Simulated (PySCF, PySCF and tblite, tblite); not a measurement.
# C₉H₁₆F+: conformers and averaged spectra

Aim: find the conformers of C₉H₁₆F+ (`C/C=C/[C+](CF)C(C)(C)C`), weigh them, and average their properties.

Programs: PySCF 2.14.0 with density-fitted response routines of our own, and tblite 0.8.0. All values are computed, except where a source is named. Atoms count from 0 throughout.

## (1) The starting structure

26 atoms, charge 1, multiplicity 1; geometry from: MMFF94s geometry.

Bonds of the start (Å): C0–C1 1.51, C0–H10 1.09, C0–H11 1.10, C0–H12 1.08, C1–C2 1.33, C1–H13 1.08, C2–C3 1.47, C2–H14 1.08, C3–C4 1.49, C3–C6 1.53, C4–F5 1.36, C4–H15 1.09, C4–H16 1.10, C6–C7 1.54, C6–C8 1.54, C6–C9 1.56, C7–H17 1.09, C7–H18 1.10, C7–H19 1.10, C8–H20 1.08, C8–H21 1.10, C8–H22 1.09, C9–H23 1.10, C9–H24 1.09 and more.

## (2) GFN2-xTB relaxation, conformer 1

What the job is given:

```
{"job": {"xc": "GFN2-xTB", "basis": "xTB", "kind": "relax"}, "charge": 1, "multiplicity": 1}
C      3.649800    -0.299500     1.039300
C      2.393600     0.400500     0.571700
C      1.314400    -0.250300     0.147300
C      0.082300     0.411500    -0.305000
C      0.163300     1.752500    -0.945900
F     -0.089500     2.738500    -0.050600
C     -1.276600    -0.287000    -0.172500
C     -2.377200     0.732700     0.192000
C     -1.623100    -0.963200    -1.508700
C     -1.307000    -1.372700     0.941100
H      3.845800    -0.038800     2.081100
H      3.556100    -1.389000     0.970900
H      4.486500     0.023800     0.440000
H      2.419800     1.481400     0.640500
H      1.307500    -1.325800     0.130700
H      1.146500     1.945400    -1.379300
H     -0.561100     1.854300    -1.761800
H     -2.531800     1.467400    -0.601700
H     -2.146000     1.265400     1.120900
H     -3.343800     0.230400     0.338400
H     -0.879100    -1.699700    -1.787000
H     -1.691800    -0.226600    -2.322700
H     -2.589900    -1.463700    -1.441700
H     -2.319300    -1.786000     1.065300
H     -0.652400    -2.216600     0.701800
H     -0.998100    -0.962400     1.909200
```

On the command line:

```console
$ OMP_NUM_THREADS=1 python ens_run.py task.json out
```

One launch serves the whole session.

The program printed:

```text
step      E/eV     max force
  0    -861.64989    3.558
  1    -861.85378    1.498
  2    -861.89229    0.502
  3    -861.91951    0.566
  4    -861.94381    0.534
  5    -861.96470    0.309
  6    -861.97845    0.240
  7    -861.98795    0.236
  8    -861.99561    0.228
  9    -862.00227    0.189
 10    -862.00726    0.149
 11    -862.01132    0.145
 12    -862.01507    0.138
 13    -862.01860    0.121
 14    -862.02145    0.105
 15    -862.02369    0.101
 16    -862.02606    0.108
 17    -862.02883    0.113
 18    -862.03143    0.110
 19    -862.03342    0.107
 20    -862.03496    0.098
 21    -862.03647    0.091
 22    -862.03814    0.109
 23    -862.03979    0.094
 24    -862.04134    0.079
 25    -862.04288    0.080
 26    -862.04439    0.075
 27    -862.04569    0.081
 28    -862.04682    0.075
 29    -862.04793    0.088
 30    -862.04909    0.084
 31    -862.05023    0.073
 32    -862.05128    0.068
 33    -862.05227    0.069
 34    -862.05318    0.077
 35    -862.05383    0.049
 36    -862.05421    0.034
 37    -862.05421    0.034
 38    -862.05436    0.032
 39    -862.05472    0.026
 40    -862.05482    0.027
 41    -862.05512    0.048
 42    -862.05531    0.043
 43    -862.05549    0.029
 44    -862.05568    0.031
 45    -862.05589    0.034
 46    -862.05608    0.031
 47    -862.05626    0.036
 48    -862.05648    0.040
 49    -862.05675    0.041
 50    -862.05704    0.042
 51    -862.05732    0.040
 52    -862.05760    0.046
 53    -862.05792    0.049
 54    -862.05826    0.042
 55    -862.05855    0.035
 56    -862.05879    0.035
 57    -862.05901    0.033
 58    -862.05923    0.034
 59    -862.05946    0.029
 60    -862.05968    0.032
 61    -862.05992    0.033
 62    -862.06021    0.042
 63    -862.06051    0.038
 64    -862.06079    0.035
 65    -862.06105    0.033
 66    -862.06130    0.044
 67    -862.06157    0.044
 68    -862.06183    0.034
 69    -862.06202    0.029
 70    -862.06215    0.026
 71    -862.06228    0.031
 72    -862.06250    0.035
 73    -862.06282    0.049
 74    -862.06321    0.042
 75    -862.06343    0.077
 76    -862.06380    0.051
 77    -862.06408    0.051
 78    -862.06475    0.064
 79    -862.06532    0.062
 80    -862.06597    0.045
 81    -862.06637    0.051
 82    -862.06658    0.066
 83    -862.06713    0.050
 84    -862.06778    0.053
 85    -862.06923    0.064
 86    -862.06997    0.076
 87    -862.07097    0.100
 88    -862.07195    0.069
 89    -862.06872    0.299
 90    -862.07331    0.053
 91    -862.07390    0.056
 92    -862.07532    0.250
 93    -862.07746    0.093
 94    -862.07909    0.090
 95    -862.07672    0.626
 96    -862.08722    0.108
 97    -862.09104    0.124
 98    -862.07595    0.838
 99    -862.09549    0.129
100    -862.09844    0.132
101    -862.08730    0.854
102    -862.10506    0.135
103    -862.10863    0.162
104    -862.10688    0.740
105    -862.11866    0.170
106    -862.12217    0.171
107    -862.12981    0.313
108    -862.13323    0.142
109    -862.13733    0.097
110    -862.14191    0.116
111    -862.14650    0.136
112    -862.14957    0.121
113    -862.15354    0.145
114    -862.15826    0.152
115    -862.16251    0.179
116    -862.16691    0.144
117    -862.17156    0.114
118    -862.17623    0.125
119    -862.18168    0.146
120    -862.18596    0.158
121    -862.18696    0.265
122    -862.18936    0.263
123    -862.19402    0.117
124    -862.19625    0.102
125    -862.20044    0.124
126    -862.20203    0.122
127    -862.20624    0.113
128    -862.20897    0.082
129    -862.21058    0.085
130    -862.21159    0.084
131    -862.21269    0.078
132    -862.21381    0.061
133    -862.21482    0.075
134    -862.21573    0.080
135    -862.21674    0.096
136    -862.21788    0.083
137    -862.21900    0.112
138    -862.22031    0.080
139    -862.22172    0.076
140    -862.22342    0.074
141    -862.22456    0.089
142    -862.22595    0.096
143    -862.22736    0.112
144    -862.22915    0.110
145    -862.23082    0.087
146    -862.23191    0.121
147    -862.23327    0.092
148    -862.23459    0.088
149    -862.23673    0.091
150    -862.23829    0.091
151    -862.24062    0.101
152    -862.24274    0.102
153    -862.24480    0.094
154    -862.24640    0.080
155    -862.24766    0.088
156    -862.24853    0.124
157    -862.25023    0.068
158    -862.25201    0.057
159    -862.25344    0.057
160    -862.25469    0.061
161    -862.25587    0.081
162    -862.25706    0.077
163    -862.25808    0.070
164    -862.25886    0.055
165    -862.25979    0.052
166    -862.26066    0.051
167    -862.26136    0.051
168    -862.26188    0.051
169    -862.26238    0.044
170    -862.26293    0.048
171    -862.26353    0.047
172    -862.26406    0.046
173    -862.26444    0.042
174    -862.26474    0.044
175    -862.26504    0.038
176    -862.26534    0.044
177    -862.26565    0.041
178    -862.26602    0.042
179    -862.26653    0.043
180    -862.26718    0.050
181    -862.26787    0.047
182    -862.26850    0.061
183    -862.26909    0.053
184    -862.26966    0.050
185    -862.27017    0.067
186    -862.27061    0.063
187    -862.27106    0.056
188    -862.27162    0.066
189    -862.27225    0.073
190    -862.27291    0.050
191    -862.27342    0.050
192    -862.27388    0.044
193    -862.27443    0.073
194    -862.27504    0.069
195    -862.27579    0.065
196    -862.27658    0.046
197    -862.27728    0.048
198    -862.27779    0.050
199    -862.27839    0.051
200    -862.27889    0.051
201    -862.27939    0.049
202    -862.27989    0.070
203    -862.28047    0.060
204    -862.28133    0.077
205    -862.28236    0.094
206    -862.28324    0.080
207    -862.28419    0.104
208    -862.28508    0.094
209    -862.28605    0.091
210    -862.28700    0.104
211    -862.28822    0.070
212    -862.28946    0.079
213    -862.29028    0.078
214    -862.29133    0.067
215    -862.29246    0.082
216    -862.29339    0.087
217    -862.29411    0.090
218    -862.29478    0.058
219    -862.29553    0.049
220    -862.29607    0.057
221    -862.29662    0.053
222    -862.29715    0.061
223    -862.29762    0.046
224    -862.29800    0.048
225    -862.29832    0.045
226    -862.29863    0.048
227    -862.29896    0.042
228    -862.29943    0.056
229    -862.29986    0.060
230    -862.30042    0.044
231    -862.30097    0.040
232    -862.30148    0.045
233    -862.30182    0.056
234    -862.30198    0.055
235    -862.30249    0.033
236    -862.30285    0.039
237    -862.30331    0.034
238    -862.30358    0.034
239    -862.30393    0.033
240    -862.30432    0.036
241    -862.30471    0.030
242    -862.30490    0.032
243    -862.30512    0.030
244    -862.30534    0.031
245    -862.30555    0.031
246    -862.30571    0.023
247    -862.30584    0.023
248    -862.30595    0.018
249    -862.30605    0.019
250    -862.30615    0.021
251    -862.30623    0.018
252    -862.30630    0.017
253    -862.30637    0.018
254    -862.30643    0.016
255    -862.30650    0.016
256    -862.30657    0.016
257    -862.30664    0.013
258    -862.30670    0.015
259    -862.30674    0.014
260    -862.30678    0.013
261    -862.30681    0.011
262    -862.30684    0.013
263    -862.30687    0.010
264    -862.30689    0.008
265    -862.30690    0.006
266    -862.30691    0.006
267    -862.30692    0.007
268    -862.30693    0.007
269    -862.30694    0.008
270    -862.30695    0.007
271    -862.30696    0.006
272    -862.30697    0.006
273    -862.30698    0.009
274    -862.30699    0.009
275    -862.30701    0.007
276    -862.30702    0.006
277    -862.30703    0.006
278    -862.30703    0.008
279    -862.30704    0.006
280    -862.30705    0.006
281    -862.30706    0.006
282    -862.30707    0.006
283    -862.30707    0.005
284    -862.30708    0.006
285    -862.30708    0.004
286    -862.30709    0.004
287    -862.30709    0.004
```

The energy fell by 0.657 eV, and the atoms moved 0.67 Å (root mean square).

## (3) GFN2-xTB relaxation, conformer 2

What the job is given:

```
{"job": {"xc": "GFN2-xTB", "basis": "xTB", "kind": "relax"}, "charge": 1, "multiplicity": 1}
C      3.482100     0.787300     0.603600
C      2.029900     0.389800     0.554300
C      1.433100    -0.072200    -0.536100
C      0.044800    -0.506800    -0.661300
C     -0.186500    -1.719200    -1.526300
F      0.977000    -2.288900    -1.949300
C     -1.143900     0.101800     0.091500
C     -2.442100    -0.051600    -0.723200
C     -1.342300    -0.625600     1.441500
C     -0.986100     1.614000     0.349600
H      3.553400     1.834200     0.913800
H      4.010100     0.168800     1.329500
H      3.958100     0.685400    -0.358600
H      1.509200     0.458200     1.505100
H      2.013500    -0.176700    -1.446200
H     -0.746200    -2.488500    -0.984600
H     -0.738100    -1.432700    -2.430500
H     -2.725100    -1.112900    -0.869300
H     -2.351700     0.409100    -1.710900
H     -3.290400     0.424800    -0.216100
H     -0.483900    -0.505600     2.103900
H     -1.519000    -1.693200     1.299200
H     -2.209500    -0.212500     1.988100
H     -0.211800     1.835000     1.079500
H     -0.737600     2.151200    -0.579000
H     -1.918000     2.049400     0.745000
```

The program printed:

```text
step      E/eV     max force
  0    -861.82115    3.066
  1    -861.95309    1.515
  2    -861.99726    0.541
  3    -862.03628    0.582
  4    -862.06399    0.651
  5    -862.08302    0.348
  6    -862.09326    0.265
  7    -862.10281    0.283
  8    -862.10845    0.203
  9    -862.11232    0.171
 10    -862.11569    0.170
 11    -862.11942    0.171
 12    -862.12317    0.178
 13    -862.12678    0.165
 14    -862.13075    0.148
 15    -862.13614    0.229
 16    -862.14301    0.230
 17    -862.14920    0.167
 18    -862.15293    0.102
 19    -862.15540    0.108
 20    -862.15765    0.121
 21    -862.15986    0.123
 22    -862.16174    0.091
 23    -862.16318    0.097
 24    -862.16448    0.101
 25    -862.16589    0.084
 26    -862.16733    0.083
 27    -862.16864    0.070
 28    -862.16979    0.073
 29    -862.17080    0.069
 30    -862.17165    0.061
 31    -862.17229    0.049
 32    -862.17281    0.051
 33    -862.17326    0.040
 34    -862.17326    0.040
 35    -862.17345    0.028
 36    -862.17371    0.034
 37    -862.17381    0.032
 38    -862.17405    0.033
 39    -862.17418    0.027
 40    -862.17439    0.033
 41    -862.17460    0.033
 42    -862.17485    0.037
 43    -862.17510    0.038
 44    -862.17540    0.044
 45    -862.17576    0.055
 46    -862.17617    0.044
 47    -862.17656    0.042
 48    -862.17693    0.037
 49    -862.17733    0.061
 50    -862.17770    0.060
 51    -862.17798    0.033
 52    -862.17816    0.038
 53    -862.17833    0.030
 54    -862.17852    0.038
 55    -862.17871    0.030
 56    -862.17889    0.044
 57    -862.17907    0.049
 58    -862.17928    0.039
 59    -862.17953    0.045
 60    -862.17980    0.042
 61    -862.18007    0.052
 62    -862.18036    0.059
 63    -862.18064    0.045
 64    -862.18086    0.033
 65    -862.18103    0.031
 66    -862.18119    0.031
 67    -862.18139    0.037
 68    -862.18162    0.030
 69    -862.18183    0.030
 70    -862.18199    0.024
 71    -862.18215    0.026
 72    -862.18235    0.031
 73    -862.18259    0.035
 74    -862.18284    0.046
 75    -862.18306    0.043
 76    -862.18326    0.031
 77    -862.18344    0.027
 78    -862.18360    0.025
 79    -862.18373    0.028
 80    -862.18385    0.028
 81    -862.18398    0.026
 82    -862.18415    0.029
 83    -862.18437    0.031
 84    -862.18460    0.038
 85    -862.18481    0.037
 86    -862.18501    0.035
 87    -862.18524    0.032
 88    -862.18550    0.035
 89    -862.18578    0.038
 90    -862.18604    0.033
 91    -862.18624    0.028
 92    -862.18637    0.035
 93    -862.18648    0.025
 94    -862.18655    0.017
 95    -862.18665    0.017
 96    -862.18671    0.017
 97    -862.18683    0.020
 98    -862.18692    0.020
 99    -862.18701    0.018
100    -862.18708    0.016
101    -862.18715    0.017
102    -862.18723    0.020
103    -862.18733    0.025
104    -862.18743    0.025
105    -862.18753    0.022
106    -862.18765    0.029
107    -862.18779    0.031
108    -862.18793    0.025
109    -862.18805    0.020
110    -862.18812    0.016
111    -862.18818    0.017
112    -862.18823    0.023
113    -862.18829    0.020
114    -862.18835    0.014
115    -862.18838    0.012
116    -862.18842    0.014
117    -862.18847    0.015
118    -862.18854    0.018
119    -862.18859    0.016
120    -862.18865    0.014
121    -862.18870    0.016
122    -862.18874    0.013
123    -862.18879    0.013
124    -862.18882    0.012
125    -862.18886    0.015
126    -862.18889    0.014
127    -862.18892    0.010
128    -862.18895    0.012
129    -862.18899    0.014
130    -862.18904    0.018
131    -862.18912    0.019
132    -862.18921    0.020
133    -862.18931    0.018
134    -862.18940    0.018
135    -862.18949    0.021
136    -862.18958    0.020
137    -862.18968    0.019
138    -862.18976    0.019
139    -862.18983    0.014
140    -862.18988    0.014
141    -862.18994    0.014
142    -862.18999    0.014
143    -862.19004    0.012
144    -862.19008    0.012
145    -862.19012    0.012
146    -862.19016    0.011
147    -862.19020    0.011
148    -862.19023    0.011
149    -862.19026    0.013
150    -862.19028    0.010
151    -862.19030    0.009
152    -862.19032    0.009
153    -862.19034    0.010
154    -862.19036    0.008
155    -862.19037    0.007
156    -862.19038    0.005
157    -862.19039    0.006
158    -862.19039    0.008
159    -862.19040    0.008
160    -862.19041    0.009
161    -862.19043    0.010
162    -862.19045    0.008
163    -862.19046    0.008
164    -862.19048    0.008
165    -862.19050    0.011
166    -862.19052    0.012
167    -862.19055    0.009
168    -862.19057    0.008
169    -862.19059    0.009
170    -862.19061    0.012
171    -862.19064    0.013
172    -862.19068    0.015
173    -862.19072    0.016
174    -862.19075    0.014
175    -862.19078    0.012
176    -862.19081    0.009
177    -862.19083    0.009
178    -862.19084    0.009
179    -862.19086    0.006
180    -862.19087    0.005
181    -862.19087    0.006
182    -862.19088    0.008
183    -862.19089    0.006
184    -862.19090    0.005
185    -862.19090    0.005
186    -862.19090    0.004
```

The energy fell by 0.370 eV, and the atoms moved 0.34 Å (root mean square).

## (4) Shieldings, conformer 1: PBE0/6-31G*

What the job is given:

```
{"job": {"xc": "PBE0", "basis": "6-31G*", "kind": "nmr", "pop": true}, "charge": 1, "multiplicity": 1}
C      3.589675    -0.371980     0.921939
C      2.423501     0.403475     0.536721
C      1.197632    -0.160686     0.279834
C      0.026185     0.486427    -0.112505
C     -0.022146     1.891737    -0.569704
F      1.186311     2.487721    -0.751299
C     -1.260327    -0.270288    -0.156009
C     -2.505054     0.621859    -0.141051
C     -1.210947    -1.028175    -1.512211
C     -1.374863    -1.300656     0.978527
H      3.947562    -0.039221     1.901175
H      3.417333    -1.444866     0.934838
H      4.416700    -0.129584     0.246884
H      2.562806     1.475589     0.501851
H      1.124632    -1.229578     0.437025
H     -0.554814     1.967425    -1.527936
H     -0.575174     2.499967     0.164103
H     -2.563676     1.281452    -1.001630
H     -2.541129     1.220529     0.766066
H     -3.391700    -0.006065    -0.157578
H     -0.349675    -1.687290    -1.572640
H     -1.183767    -0.337087    -2.350180
H     -2.112728    -1.629996    -1.588945
H     -2.379163    -1.714171     0.980131
H     -0.687263    -2.132716     0.862600
H     -1.200955    -0.831206     1.943271
```

The program printed:

```text
coarse grid: 20784 points
cycle   1  E = -451.5845003240  dE =  1.347e+00  |g| = 6.394e-01  |ddm| = 4.391e+00
cycle   2  E = -451.5057964281  dE =  7.870e-02  |g| = 9.059e-01  |ddm| = 1.367e+00
cycle   3  E = -451.6688747702  dE = -1.631e-01  |g| = 1.283e-01  |ddm| = 8.464e-01
cycle   4  E = -451.6721895293  dE = -3.315e-03  |g| = 6.036e-02  |ddm| = 1.773e-01
cycle   5  E = -451.6731273952  dE = -9.379e-04  |g| = 1.815e-02  |ddm| = 7.310e-02
cycle   6  E = -451.6732115113  dE = -8.412e-05  |g| = 2.606e-03  |ddm| = 1.849e-02
cycle   7  E = -451.6732129255  dE = -1.414e-06  |g| = 6.397e-04  |ddm| = 2.386e-03
final grid: 198432 points
cycle   8  E = -451.6002893023  dE = -8.347e-05  |g| = 1.107e-02  |ddm| = 5.126e-02
cycle   9  E = -451.6002826462  dE =  6.656e-06  |g| = 1.266e-02  |ddm| = 2.204e-02
cycle  10  E = -451.6003206720  dE = -3.803e-05  |g| = 1.637e-03  |ddm| = 1.243e-02
cycle  11  E = -451.6003211911  dE = -5.192e-07  |g| = 4.397e-04  |ddm| = 1.976e-03
cycle  12  E = -451.6003212278  dE = -3.665e-08  |g| = 2.307e-04  |ddm| = 5.786e-04
cycle  13  E = -451.6003212420  dE = -1.416e-08  |g| = 2.953e-05  |ddm| = 2.571e-04
cycle  14  E = -451.6003212421  dE = -1.976e-10  |g| = 1.195e-05  |ddm| = 4.378e-05
converged SCF energy = -451.6003212421

GIAO shielding tensors (ppm)
atom      isotropic    diamagn.    paramagn.     s11        s22        s33       span
  0 C      163.845     250.407     -86.562    138.120    170.198    183.216     45.097
  1 C       -8.432     255.403    -263.835   -126.141    -75.329    176.175    302.316
  2 C       65.080     259.836    -194.756    -17.412     56.309    156.345    173.757
  3 C      -47.733     255.170    -302.903   -162.988   -134.537    154.326    317.314
  4 C      107.826     246.788    -138.961     85.875     88.304    149.299     63.424
  5 F      409.618     470.615     -60.997    364.159    424.681    440.014     75.855
  6 C      146.556     242.912     -96.357    126.727    148.051    164.889     38.163
  7 C      171.652     249.456     -77.803    155.721    165.352    193.884     38.164
  8 C      158.626     249.850     -91.224    129.969    152.293    193.615     63.646
  9 C      168.826     250.818     -81.991    147.719    165.458    193.302     45.582
 10 H       29.057      26.231       2.827     26.132     26.905     34.134      8.002
 11 H       29.480      28.869       0.611     25.488     29.830     33.121      7.633
 12 H       28.989      26.177       2.811     25.846     27.091     34.028      8.182
 13 H       21.951      31.536      -9.585     15.338     20.333     30.182     14.844
 14 H       24.486      35.011     -10.526     19.934     21.557     31.966     12.033
 15 H       25.759      29.792      -4.033     20.321     25.425     31.529     11.208
 16 H       25.879      29.128      -3.248     20.404     26.361     30.873     10.469
 17 H       30.920      30.992      -0.073     26.789     29.783     36.187      9.398
 18 H       30.998      30.793       0.206     27.769     28.141     37.085      9.316
 19 H       30.711      30.846      -0.135     26.438     29.460     36.237      9.799
 20 H       30.890      31.539      -0.649     26.781     29.671     36.219      9.438
 21 H       30.896      31.311      -0.415     26.981     29.143     36.564      9.584
 22 H       29.882      30.952      -1.070     26.849     27.359     35.438      8.589
 23 H       30.706      31.851      -1.145     26.375     29.528     36.215      9.839
 24 H       30.551      32.292      -1.741     26.434     29.213     36.005      9.571
 25 H       30.870      31.650      -0.781     27.670     28.059     36.881      9.211
```

It took 29 s on 1 thread of Arm Neoverse V2, shared host; peak memory 0.85 GiB.

In short: HOMO -12.87 eV, LUMO -7.90 eV.

(Part 1 of 3 ends here.)
